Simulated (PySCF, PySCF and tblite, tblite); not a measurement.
# C₅H₆F₂O₄: telling isomers apart by computed NMR

Can the signals of one isomer of C₅H₆F₂O₄ be assigned among several candidates?

Programs: PySCF 2.14.0 with density-fitted response routines of our own, and tblite 0.8.0. All values are computed, except where a source is named. Atoms count from 0 throughout.

## 1. The molecule as given

17 atoms, charge 0, multiplicity 1; geometry from: MMFF94s geometry. This is the first candidate.

Bonds of the start (Å): C0–H11 1.09, C0–H12 1.08, C0–H13 1.09, C0–O1 1.44, C2–C7 1.51, C2–H14 1.10, C2–O3 1.42, C4–O5 1.22, C4–O6 1.37, C7–C8 1.52, C7–H15 1.09, C8–F10 1.35, C8–F9 1.37, C8–H16 1.10, O1–C2 1.40, O3–C4 1.35, O6–C7 1.43.

## 2. GFN2-xTB relaxation, isomer A, conformer 1

What the job is given:

```
{"job": {"xc": "GFN2-xTB", "basis": "xTB", "kind": "relax"}, "charge": 0, "multiplicity": 1}
C      2.300500    -0.982600     0.385800
O      0.902600    -1.020100     0.055100
C      0.455800     0.185500    -0.498700
O      0.450600     1.266400     0.417900
C     -0.550500     2.099000     0.050500
O     -0.712200     3.225500     0.477100
O     -1.356500     1.515600    -0.890200
C     -0.989800     0.137800    -0.922200
C     -1.870200    -0.702000    -0.004200
F     -3.178800    -0.556800    -0.384600
F     -1.603400    -2.021300    -0.150500
H      2.486200    -0.216000     1.143200
H      2.884200    -0.789200    -0.500300
H      2.583600    -1.952300     0.794400
H      1.081500     0.478000    -1.349200
H     -1.090800    -0.240100    -1.939200
H     -1.800100    -0.415400     1.052500
```

Run with:

```console
> OMP_NUM_THREADS=1 python ens_run.py task.json out
```

One launch serves the whole session.

What it wrote:

```text
step      E/eV     max force
  0   -1075.23260    2.968
  1   -1075.26578    4.856
  2   -1075.36961    0.562
  3   -1075.38036    0.285
  4   -1075.39834    0.393
  5   -1075.40633    0.317
  6   -1075.41245    0.185
  7   -1075.41710    0.162
  8   -1075.42300    0.302
  9   -1075.42785    0.293
 10   -1075.43163    0.155
 11   -1075.43501    0.176
 12   -1075.43936    0.274
 13   -1075.44493    0.283
 14   -1075.45099    0.256
 15   -1075.45673    0.173
 16   -1075.46204    0.241
 17   -1075.46673    0.249
 18   -1075.47100    0.217
 19   -1075.47523    0.167
 20   -1075.47954    0.233
 21   -1075.48389    0.257
 22   -1075.48785    0.198
 23   -1075.49155    0.159
 24   -1075.49531    0.167
 25   -1075.49855    0.182
 26   -1075.49985    0.246
 27   -1075.50313    0.134
 28   -1075.50513    0.119
 29   -1075.50826    0.183
 30   -1075.51153    0.232
 31   -1075.51541    0.192
 32   -1075.51867    0.145
 33   -1075.52288    0.181
 34   -1075.52711    0.258
 35   -1075.53216    0.266
 36   -1075.53635    0.164
 37   -1075.53944    0.122
 38   -1075.54127    0.162
 39   -1075.54368    0.179
 40   -1075.54587    0.097
 41   -1075.54701    0.068
 42   -1075.54760    0.070
 43   -1075.54830    0.071
 44   -1075.54905    0.083
 45   -1075.54990    0.084
 46   -1075.55098    0.103
 47   -1075.55268    0.136
 48   -1075.55514    0.170
 49   -1075.55792    0.149
 50   -1075.56010    0.085
 51   -1075.56175    0.096
 52   -1075.56342    0.131
 53   -1075.56517    0.115
 54   -1075.56664    0.118
 55   -1075.56781    0.090
 56   -1075.56864    0.072
 57   -1075.56949    0.085
 58   -1075.57029    0.076
 59   -1075.57090    0.057
 60   -1075.57150    0.059
 61   -1075.57229    0.085
 62   -1075.57305    0.085
 63   -1075.57368    0.075
 64   -1075.57413    0.054
 65   -1075.57465    0.060
 66   -1075.57519    0.130
 67   -1075.57583    0.065
 68   -1075.57651    0.052
 69   -1075.57693    0.059
 70   -1075.57738    0.045
 71   -1075.57780    0.050
 72   -1075.57819    0.060
 73   -1075.57856    0.083
 74   -1075.57893    0.066
 75   -1075.57927    0.036
 76   -1075.57927    0.036
 77   -1075.57939    0.042
 78   -1075.57964    0.044
 79   -1075.57973    0.025
 80   -1075.57984    0.031
 81   -1075.57992    0.027
 82   -1075.58000    0.026
 83   -1075.58006    0.022
 84   -1075.58011    0.019
 85   -1075.58016    0.018
 86   -1075.58021    0.024
 87   -1075.58025    0.021
 88   -1075.58030    0.018
 89   -1075.58033    0.015
 90   -1075.58037    0.015
 91   -1075.58040    0.014
 92   -1075.58042    0.009
 93   -1075.58044    0.008
 94   -1075.58045    0.011
 95   -1075.58047    0.011
 96   -1075.58049    0.010
 97   -1075.58050    0.009
 98   -1075.58052    0.013
 99   -1075.58054    0.014
100   -1075.58056    0.012
101   -1075.58057    0.009
102   -1075.58058    0.013
103   -1075.58060    0.015
104   -1075.58062    0.013
105   -1075.58065    0.009
106   -1075.58066    0.010
107   -1075.58068    0.013
108   -1075.58070    0.014
109   -1075.58072    0.009
110   -1075.58072    0.007
111   -1075.58073    0.007
112   -1075.58074    0.008
113   -1075.58074    0.007
114   -1075.58075    0.006
115   -1075.58076    0.005
116   -1075.58076    0.007
117   -1075.58077    0.009
118   -1075.58078    0.008
119   -1075.58079    0.008
120   -1075.58080    0.008
121   -1075.58081    0.006
122   -1075.58081    0.005
123   -1075.58082    0.005
124   -1075.58082    0.005
125   -1075.58082    0.005
126   -1075.58083    0.006
127   -1075.58083    0.004
128   -1075.58084    0.005
129   -1075.58084    0.006
130   -1075.58085    0.007
131   -1075.58085    0.006
132   -1075.58086    0.006
133   -1075.58087    0.006
134   -1075.58087    0.006
135   -1075.58087    0.005
136   -1075.58088    0.003
```

The energy fell by 0.348 eV, and the atoms moved 0.50 Å (root mean square).

GFN2-xTB relaxation, isomer A, conformer 2:

What the job is given:

```
{"job": {"xc": "GFN2-xTB", "basis": "xTB", "kind": "relax"}, "charge": 0, "multiplicity": 1}
C      2.223500    -0.986100     0.294500
O      0.904700    -0.504200     0.587600
C      0.214300    -0.092000    -0.558500
O      0.750400     1.126000    -1.073200
C      0.072700     2.126600    -0.434300
O      0.412900     3.296700    -0.458700
O     -1.071400     1.675400     0.146200
C     -1.208000     0.332900    -0.284700
C     -1.976600    -0.541400     0.684900
F     -2.123800    -1.786600     0.168800
F     -1.357800    -0.672500     1.872100
H      2.819800    -0.193300    -0.147200
H      2.159100    -1.841800    -0.369300
H      2.692200    -1.302000     1.225700
H      0.231800    -0.865000    -1.324400
H     -1.775200     0.365000    -1.222200
H     -2.975800    -0.125700     0.882800
```

What it wrote:

```text
step      E/eV     max force
  0   -1075.19305    3.127
  1   -1075.19401    5.187
  2   -1075.31427    0.453
  3   -1075.32492    0.382
  4   -1075.35272    0.531
  5   -1075.36202    0.405
  6   -1075.37258    0.209
  7   -1075.37849    0.202
  8   -1075.38406    0.246
  9   -1075.38797    0.234
 10   -1075.39217    0.167
 11   -1075.39680    0.246
 12   -1075.40193    0.249
 13   -1075.40660    0.234
 14   -1075.41119    0.234
 15   -1075.41611    0.281
 16   -1075.42054    0.287
 17   -1075.42419    0.201
 18   -1075.42794    0.204
 19   -1075.43301    0.224
 20   -1075.43957    0.326
 21   -1075.44453    0.235
 22   -1075.44637    0.106
 23   -1075.44728    0.069
 24   -1075.44807    0.083
 25   -1075.44875    0.099
 26   -1075.44934    0.066
 27   -1075.44986    0.066
 28   -1075.45045    0.079
 29   -1075.45121    0.100
 30   -1075.45203    0.078
 31   -1075.45283    0.070
 32   -1075.45373    0.087
 33   -1075.45504    0.135
 34   -1075.45692    0.170
 35   -1075.45921    0.145
 36   -1075.46149    0.109
 37   -1075.46338    0.109
 38   -1075.46492    0.129
 39   -1075.46619    0.121
 40   -1075.46766    0.107
 41   -1075.46900    0.072
 42   -1075.47069    0.112
 43   -1075.47168    0.119
 44   -1075.47337    0.100
 45   -1075.47479    0.111
 46   -1075.47641    0.142
 47   -1075.47787    0.132
 48   -1075.47945    0.091
 49   -1075.48050    0.084
 50   -1075.48151    0.084
 51   -1075.48287    0.074
 52   -1075.48385    0.077
 53   -1075.48447    0.063
 54   -1075.48479    0.054
 55   -1075.48511    0.040
 56   -1075.48547    0.044
 57   -1075.48579    0.044
 58   -1075.48607    0.035
 59   -1075.48607    0.035
 60   -1075.48620    0.031
 61   -1075.48636    0.076
 62   -1075.48644    0.042
 63   -1075.48651    0.035
 64   -1075.48666    0.035
 65   -1075.48676    0.038
 66   -1075.48693    0.043
 67   -1075.48706    0.039
 68   -1075.48717    0.027
 69   -1075.48729    0.029
 70   -1075.48742    0.029
 71   -1075.48753    0.026
 72   -1075.48762    0.019
 73   -1075.48769    0.018
 74   -1075.48775    0.019
 75   -1075.48780    0.015
 76   -1075.48785    0.013
 77   -1075.48789    0.015
 78   -1075.48792    0.014
 79   -1075.48795    0.013
 80   -1075.48798    0.013
 81   -1075.48801    0.016
 82   -1075.48804    0.015
 83   -1075.48807    0.014
 84   -1075.48809    0.012
 85   -1075.48811    0.012
 86   -1075.48813    0.012
 87   -1075.48815    0.011
 88   -1075.48816    0.011
 89   -1075.48818    0.009
 90   -1075.48819    0.008
 91   -1075.48821    0.010
 92   -1075.48822    0.010
 93   -1075.48824    0.008
 94   -1075.48825    0.008
 95   -1075.48826    0.010
 96   -1075.48828    0.013
 97   -1075.48829    0.013
 98   -1075.48831    0.009
 99   -1075.48833    0.008
100   -1075.48834    0.009
101   -1075.48836    0.011
102   -1075.48837    0.011
103   -1075.48838    0.008
104   -1075.48839    0.005
105   -1075.48840    0.004
106   -1075.48840    0.004
107   -1075.48840    0.004
108   -1075.48841    0.006
109   -1075.48841    0.007
110   -1075.48842    0.007
111   -1075.48842    0.006
112   -1075.48843    0.007
113   -1075.48844    0.006
114   -1075.48844    0.005
115   -1075.48845    0.004
116   -1075.48845    0.004
117   -1075.48845    0.005
118   -1075.48846    0.003
```

Gain 0.295 eV; displacement 0.42 Å root mean square.

## 3. GFN2-xTB relaxation, isomer A, conformer 3

What the job is given:

```
{"job": {"xc": "GFN2-xTB", "basis": "xTB", "kind": "relax"}, "charge": 0, "multiplicity": 1}
C     -2.453300    -0.103000    -0.626900
O     -1.255800    -0.631200    -0.114100
C     -0.357700     0.379700     0.343900
O      0.085600     1.249000    -0.694900
C      1.327200     1.658600    -0.293100
O      1.927100     2.584700    -0.816800
O      1.788500     0.936500     0.760600
C      0.916600    -0.178000     0.894200
C      1.427200    -1.393600     0.118200
F      1.730000    -1.060100    -1.155300
F      2.570000    -1.835700     0.689400
H     -2.269500     0.502400    -1.514000
H     -2.982500     0.497900     0.142700
H     -3.104700    -0.934800    -0.914300
H     -0.875400     1.005100     1.101400
H      0.804700    -0.445700     1.959800
H      0.714800    -2.219700     0.109400
```

What it wrote:

```text
step      E/eV     max force
  0   -1075.14159    3.357
  1   -1075.19994    5.765
  2   -1075.33615    0.865
  3   -1075.34823    0.267
  4   -1075.35753    0.351
  5   -1075.36841    0.543
  6   -1075.37764    0.405
  7   -1075.38246    0.152
  8   -1075.38653    0.224
  9   -1075.39165    0.409
 10   -1075.39766    0.443
 11   -1075.40348    0.281
 12   -1075.40837    0.168
 13   -1075.41291    0.248
 14   -1075.41863    0.351
 15   -1075.42503    0.341
 16   -1075.42977    0.198
 17   -1075.43323    0.174
 18   -1075.43631    0.205
 19   -1075.43885    0.201
 20   -1075.44104    0.111
 21   -1075.44290    0.157
 22   -1075.44463    0.187
 23   -1075.44636    0.146
 24   -1075.44806    0.093
 25   -1075.44970    0.098
 26   -1075.45123    0.117
 27   -1075.45261    0.128
 28   -1075.45387    0.102
 29   -1075.45516    0.121
 30   -1075.45673    0.163
 31   -1075.45874    0.187
 32   -1075.46080    0.154
 33   -1075.46221    0.076
 34   -1075.46334    0.132
 35   -1075.46433    0.125
 36   -1075.46512    0.080
 37   -1075.46569    0.053
 38   -1075.46615    0.085
 39   -1075.46660    0.095
 40   -1075.46697    0.057
 41   -1075.46722    0.041
 42   -1075.46744    0.057
 43   -1075.46772    0.090
 44   -1075.46813    0.103
 45   -1075.46870    0.077
 46   -1075.46944    0.077
 47   -1075.47040    0.080
 48   -1075.47155    0.117
 49   -1075.47271    0.116
 50   -1075.47354    0.072
 51   -1075.47426    0.075
 52   -1075.47495    0.106
 53   -1075.47595    0.115
 54   -1075.47651    0.083
 55   -1075.47680    0.038
 56   -1075.47680    0.038
 57   -1075.47687    0.032
 58   -1075.47696    0.037
 59   -1075.47698    0.044
 60   -1075.47702    0.021
 61   -1075.47706    0.013
 62   -1075.47708    0.013
 63   -1075.47710    0.016
 64   -1075.47713    0.017
 65   -1075.47718    0.022
 66   -1075.47724    0.027
 67   -1075.47733    0.030
 68   -1075.47740    0.028
 69   -1075.47746    0.022
 70   -1075.47752    0.023
 71   -1075.47758    0.023
 72   -1075.47764    0.020
 73   -1075.47767    0.015
 74   -1075.47770    0.015
 75   -1075.47773    0.016
 76   -1075.47777    0.019
 77   -1075.47780    0.018
 78   -1075.47784    0.013
 79   -1075.47787    0.016
 80   -1075.47790    0.014
 81   -1075.47793    0.011
 82   -1075.47796    0.009
 83   -1075.47797    0.009
 84   -1075.47799    0.012
 85   -1075.47800    0.010
 86   -1075.47801    0.006
 87   -1075.47802    0.007
 88   -1075.47802    0.007
 89   -1075.47803    0.009
 90   -1075.47804    0.010
 91   -1075.47806    0.011
 92   -1075.47807    0.010
 93   -1075.47808    0.010
 94   -1075.47810    0.009
 95   -1075.47811    0.009
 96   -1075.47812    0.006
 97   -1075.47812    0.006
 98   -1075.47813    0.006
 99   -1075.47814    0.006
100   -1075.47815    0.005
101   -1075.47815    0.004
102   -1075.47815    0.004
103   -1075.47816    0.004
```

Gain 0.337 eV; displacement 0.31 Å root mean square.

## 4. Shieldings, isomer A, conformer 1: wB97X-D/6-31G*

What the job is given:

```
{"job": {"xc": "wB97X-D", "basis": "6-31G*", "kind": "nmr", "pop": true}, "charge": 0, "multiplicity": 1}
C      2.163026    -0.869270     0.561154
O      0.766592    -0.672105     0.380870
C      0.447478     0.212992    -0.624316
O      0.744035     1.547051    -0.253188
C     -0.381764     2.200390     0.102764
O     -0.415397     3.273497     0.589981
O     -1.469103     1.459428    -0.205725
C     -1.089436     0.254118    -0.823913
C     -1.800923    -0.936066    -0.169202
F     -3.119994    -0.879890    -0.433393
F     -1.351688    -2.082803    -0.721261
H      2.654270     0.065992     0.837805
H      2.612588    -1.266949    -0.353298
H      2.253837    -1.593633     1.365849
H      1.002757    -0.005702    -1.549477
H     -1.366767     0.284876    -1.885679
H     -1.656509    -0.979897     0.918219
```

What it wrote:

```text
coarse grid: 15672 points
cycle   1  E = -694.1840517225  dE =  2.543e+00  |g| = 1.413e+00  |ddm| = 4.109e+00
cycle   2  E = -694.0008385967  dE =  1.832e-01  |g| = 1.807e+00  |ddm| = 2.091e+00
cycle   3  E = -694.5587461183  dE = -5.579e-01  |g| = 1.938e-01  |ddm| = 1.229e+00
cycle   4  E = -694.5646126316  dE = -5.867e-03  |g| = 8.448e-02  |ddm| = 1.723e-01
cycle   5  E = -694.5658880478  dE = -1.275e-03  |g| = 9.391e-03  |ddm| = 5.595e-02
cycle   6  E = -694.5659104524  dE = -2.240e-05  |g| = 4.334e-03  |ddm| = 1.384e-02
cycle   7  E = -694.5659145778  dE = -4.125e-06  |g| = 1.198e-03  |ddm| = 4.300e-03
final grid: 156312 points
cycle   8  E = -694.4951843147  dE = -1.451e-04  |g| = 9.811e-03  |ddm| = 4.092e-02
cycle   9  E = -694.4951856167  dE = -1.302e-06  |g| = 1.040e-02  |ddm| = 1.446e-02
cycle  10  E = -694.4952022614  dE = -1.664e-05  |g| = 6.616e-04  |ddm| = 6.531e-03
cycle  11  E = -694.4952023456  dE = -8.419e-08  |g| = 4.724e-04  |ddm| = 9.049e-04
cycle  12  E = -694.4952023876  dE = -4.205e-08  |g| = 1.391e-04  |ddm| = 4.155e-04
cycle  13  E = -694.4952023915  dE = -3.821e-09  |g| = 3.200e-05  |ddm| = 1.107e-04
cycle  14  E = -694.4952023917  dE = -2.867e-10  |g| = 8.209e-06  |ddm| = 5.046e-05
converged SCF energy = -694.4952023917

GIAO shielding tensors (ppm)
atom      isotropic    diamagn.    paramagn.     s11        s22        s33       span
  0 C      141.149     244.945    -103.795    109.817    121.028    192.604     82.787
  1 O      280.330     395.676    -115.346    221.637    302.498    316.856     95.219
  2 C       99.141     242.436    -143.295     76.323    100.061    121.040     44.717
  3 O      166.620     399.189    -232.569     74.356    204.448    221.056    146.700
  4 C       55.236     249.135    -193.899    -27.201     52.696    140.213    167.414
  5 O       65.625     394.082    -328.457    -80.934    -45.980    323.789    404.724
  6 O      202.334     395.376    -193.042     84.953    215.103    306.947    221.993
  7 C      119.636     249.098    -129.462     99.833    115.700    143.376     43.543
  8 C       83.620     244.472    -160.851     66.119     84.766     99.975     33.856
  9 F      335.596     466.475    -130.879    245.919    352.237    408.632    162.714
 10 F      339.296     472.256    -132.960    244.429    354.618    418.841    174.412
 11 H       28.569      28.969      -0.400     23.757     27.267     34.684     10.927
 12 H       29.196      28.979       0.218     25.310     27.022     35.258      9.948
 13 H       28.630      29.014      -0.384     24.498     26.533     34.858     10.360
 14 H       27.123      30.165      -3.042     25.093     25.961     30.314      5.221
 15 H       28.195      29.311      -1.116     25.733     27.107     31.745      6.012
 16 H       26.179      29.204      -3.025     23.478     27.503     27.554      4.076
```

Run time: 35 s. Hardware: 1 thread of Arm Neoverse V1, shared host; peak memory 0.89 GiB.

In short: HOMO -10.47 eV, LUMO 2.95 eV; dipole 4.34 D.

## 5. Single-point energy, isomer A, conformer 1: PBE0/def2-SVP

Changed since step 4:

```diff
@@ -1,2 +1,2 @@
-{"job": {"xc": "wB97X-D", "basis": "6-31G*", "kind": "nmr", "pop": true}, "charge": 0, "multiplicity": 1}
+{"job": {"xc": "PBE0", "basis": "def2-SVP", "kind": "sp"}, "charge": 0, "multiplicity": 1}
 C      2.163026    -0.869270     0.561154
```

What it wrote:

```text
coarse grid: 15672 points
cycle   1  E = -693.0607872067  dE =  2.178e+00  |g| = 1.286e+00  |ddm| = 4.520e+00
cycle   2  E = -692.4881005911  dE =  5.727e-01  |g| = 2.186e+00  |ddm| = 2.847e+00
cycle   3  E = -693.3416209186  dE = -8.535e-01  |g| = 3.371e-01  |ddm| = 1.957e+00
cycle   4  E = -693.3617630124  dE = -2.014e-02  |g| = 1.027e-01  |ddm| = 3.233e-01
cycle   5  E = -693.3635932366  dE = -1.830e-03  |g| = 1.485e-02  |ddm| = 7.327e-02
cycle   6  E = -693.3636358631  dE = -4.263e-05  |g| = 6.282e-03  |ddm| = 1.979e-02
cycle   7  E = -693.3636434775  dE = -7.614e-06  |g| = 1.309e-03  |ddm| = 5.712e-03
final grid: 156312 points
cycle   8  E = -693.4828659604  dE = -3.110e-05  |g| = 1.532e-02  |ddm| = 4.050e-02
cycle   9  E = -693.4828165754  dE =  4.939e-05  |g| = 2.255e-02  |ddm| = 2.813e-02
cycle  10  E = -693.4829087527  dE = -9.218e-05  |g| = 2.472e-03  |ddm| = 1.748e-02
cycle  11  E = -693.4829099175  dE = -1.165e-06  |g| = 3.774e-04  |ddm| = 2.013e-03
cycle  12  E = -693.4829099413  dE = -2.384e-08  |g| = 1.333e-04  |ddm| = 4.149e-04
cycle  13  E = -693.4829099450  dE = -3.682e-09  |g| = 2.394e-05  |ddm| = 1.291e-04
cycle  14  E = -693.4829099451  dE = -8.549e-11  |g| = 1.266e-05  |ddm| = 2.814e-05
converged SCF energy = -693.4829099451
```

Run time: 14 s. Hardware: 1 thread of Arm Neoverse V1, shared host; peak memory 0.67 GiB.

In short: HOMO -8.72 eV, LUMO 0.84 eV; dipole 4.30 D.

## 6. Shieldings, isomer A, conformer 2: wB97X-D/6-31G*

What the job is given:

```
{"job": {"xc": "wB97X-D", "basis": "6-31G*", "kind": "nmr", "pop": false}, "charge": 0, "multiplicity": 1}
C      2.143823    -1.184207     0.253019
O      0.784415    -0.805543     0.395266
C      0.303154    -0.029617    -0.621531
O      0.857988     1.279822    -0.614949
C     -0.083666     2.210900    -0.403233
O      0.113239     3.369857    -0.308441
O     -1.312841     1.639363    -0.359299
C     -1.219280     0.240400    -0.450433
C     -1.849971    -0.392839     0.803721
F     -1.863374    -1.736160     0.682778
F     -1.181650    -0.087898     1.925477
H      2.793902    -0.306825     0.251682
H      2.287742    -1.751107    -0.672445
H      2.361998    -1.811043     1.113203
H      0.536309    -0.469757    -1.608760
H     -1.790514    -0.110420    -1.318190
H     -2.888274    -0.042896     0.922227
```

What it wrote:

```text
coarse grid: 15672 points
cycle   1  E = -694.1786095110  dE =  2.555e+00  |g| = 1.412e+00  |ddm| = 4.128e+00
cycle   2  E = -693.9981749370  dE =  1.804e-01  |g| = 1.804e+00  |ddm| = 2.093e+00
cycle   3  E = -694.5541390434  dE = -5.560e-01  |g| = 1.927e-01  |ddm| = 1.223e+00
cycle   4  E = -694.5599379516  dE = -5.799e-03  |g| = 8.460e-02  |ddm| = 1.716e-01
cycle   5  E = -694.5612164388  dE = -1.278e-03  |g| = 9.476e-03  |ddm| = 5.590e-02
cycle   6  E = -694.5612394387  dE = -2.300e-05  |g| = 4.383e-03  |ddm| = 1.379e-02
cycle   7  E = -694.5612437634  dE = -4.325e-06  |g| = 1.156e-03  |ddm| = 4.424e-03
final grid: 156312 points
cycle   8  E = -694.4901757472  dE = -1.464e-04  |g| = 1.105e-02  |ddm| = 3.956e-02
cycle   9  E = -694.4901780013  dE = -2.254e-06  |g| = 1.151e-02  |ddm| = 1.524e-02
cycle  10  E = -694.4901990446  dE = -2.104e-05  |g| = 8.206e-04  |ddm| = 7.089e-03
cycle  11  E = -694.4901991877  dE = -1.430e-07  |g| = 4.060e-04  |ddm| = 1.029e-03
cycle  12  E = -694.4901992258  dE = -3.814e-08  |g| = 8.656e-05  |ddm| = 4.410e-04
cycle  13  E = -694.4901992273  dE = -1.491e-09  |g| = 3.427e-05  |ddm| = 8.598e-05
cycle  14  E = -694.4901992276  dE = -2.954e-10  |g| = 8.558e-06  |ddm| = 4.641e-05
converged SCF energy = -694.4901992276

GIAO shielding tensors (ppm)
atom      isotropic    diamagn.    paramagn.     s11        s22        s33       span
  0 C      140.779     244.927    -104.148    109.768    120.335    192.235     82.467
  1 O      280.843     394.620    -113.777    226.614    304.004    311.911     85.297
  2 C       98.415     241.146    -142.732     74.086     99.484    121.674     47.588
  3 O      168.748     399.019    -230.271     75.891    199.664    230.689    154.798
  4 C       56.163     248.958    -192.795    -26.654     54.352    140.792    167.446
  5 O       68.302     393.633    -325.331    -76.819    -42.079    323.805    400.624
  6 O      199.038     395.788    -196.750     86.618    204.574    305.922    219.304
  7 C      121.278     249.898    -128.619    102.670    112.410    148.755     46.084
  8 C       85.091     232.279    -147.188     70.296     85.960     99.016     28.721
  9 F      341.043     472.744    -131.701    255.939    347.233    419.957    164.018
 10 F      338.002     475.596    -137.594    261.931    346.572    405.504    143.573
 11 H       28.550      28.915      -0.365     23.856     27.114     34.678     10.822
 12 H       29.181      28.932       0.249     25.400     26.863     35.280      9.880
 13 H       28.511      28.937      -0.425     24.261     26.565     34.708     10.447
 14 H       26.836      30.127      -3.291     24.464     25.746     30.296      5.832
 15 H       28.228      29.884      -1.656     25.085     27.649     31.949      6.864
 16 H       26.220      25.403       0.817     23.647     24.687     30.327      6.680
```

Run time: 34 s. Hardware: 1 thread of Arm Neoverse V1, shared host; peak memory 0.92 GiB.

This run: HOMO -10.33 eV, LUMO 3.06 eV; dipole 4.32 D.

[end of part 1 of 4]
